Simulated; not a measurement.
This script makes vertical energies of changing the electron count of CH₅BrFNSi, SMILES CN[SiH](F)Br with the program, Python API.

Script `ip_ch5brfnsi.py`:
```python
# -*- coding: utf-8 -*-
'''Vertical ionisation energy of CH5BrFNSi.'''

import dft


def single_point(molecule, charge=0, unpaired=0):
    calc = (
        molecule.calculation()
        .basis(gaussian='def2-TZVP')
        .functional('R2SCAN0')
    )
    if charge:
        calc = calc.charge(charge)
    if unpaired:
        calc = calc.spin('collinear', total=unpaired)
    return calc.run().report['free_energy_ev']

geometry_ang = [
    ('C', (-1.2238, 0.0429, -0.5949)),
    ('N', (-0.1394, -0.6825, -0.1263)),
    ('Si', (1.0655, -0.0421, 0.84)),
    ('F', (0.493, 0.9148, 1.9424)),
    ('Br', (2.4343, 1.1206, -0.4675)),
    ('H', (-0.962, 0.9116, -1.2796)),
    ('H', (-1.9209, -0.5668, -1.1608)),
    ('H', (-1.8087, 0.5348, 0.2143)),
    ('H', (0.3128, -1.1226, -0.8725)),
    ('H', (1.8322, -1.1619, 1.5078)),
]
mol = dft.Crystal.molecule()
for symbol, xyz in geometry_ang:
    mol = mol.atom(symbol, xyz)

# delta-SCF style differences, no relaxation
parent = single_point(mol, 0, 0)
cation = single_point(mol, 1, 1)
print(f'E(N)   = {parent:.5f} eV')
print(f'E(N-1) = {cation:.5f} eV  (1 unpaired)')
print(f'vertical ionisation energy {cation - parent:.3f} eV')
```

What does it cost to change the electron count at this fixed geometry?

At this unrelaxed geometry removing an electron costs 9.56 eV.

What the script printed:

Output of `python ip_ch5brfnsi.py`:
```text
E(N)   = -83251.02514 eV
E(N-1) = -83241.46884 eV  (1 unpaired)
vertical ionisation energy 9.556 eV
```

Notes:
- The settings weren't tested for convergence.
- The geometry is a force-field or estimated start, not a minimum of this method, and the basis set is short of its limit. All parts are taken at fixed geometry, without zero-point energy. At an unrelaxed start these energies can be a whole eV from those at the minimum, and a small affinity can change sign.
- Run time: 75 s on 1 thread of Arm Neoverse V1 (shared host), peak memory 0.84 GiB.
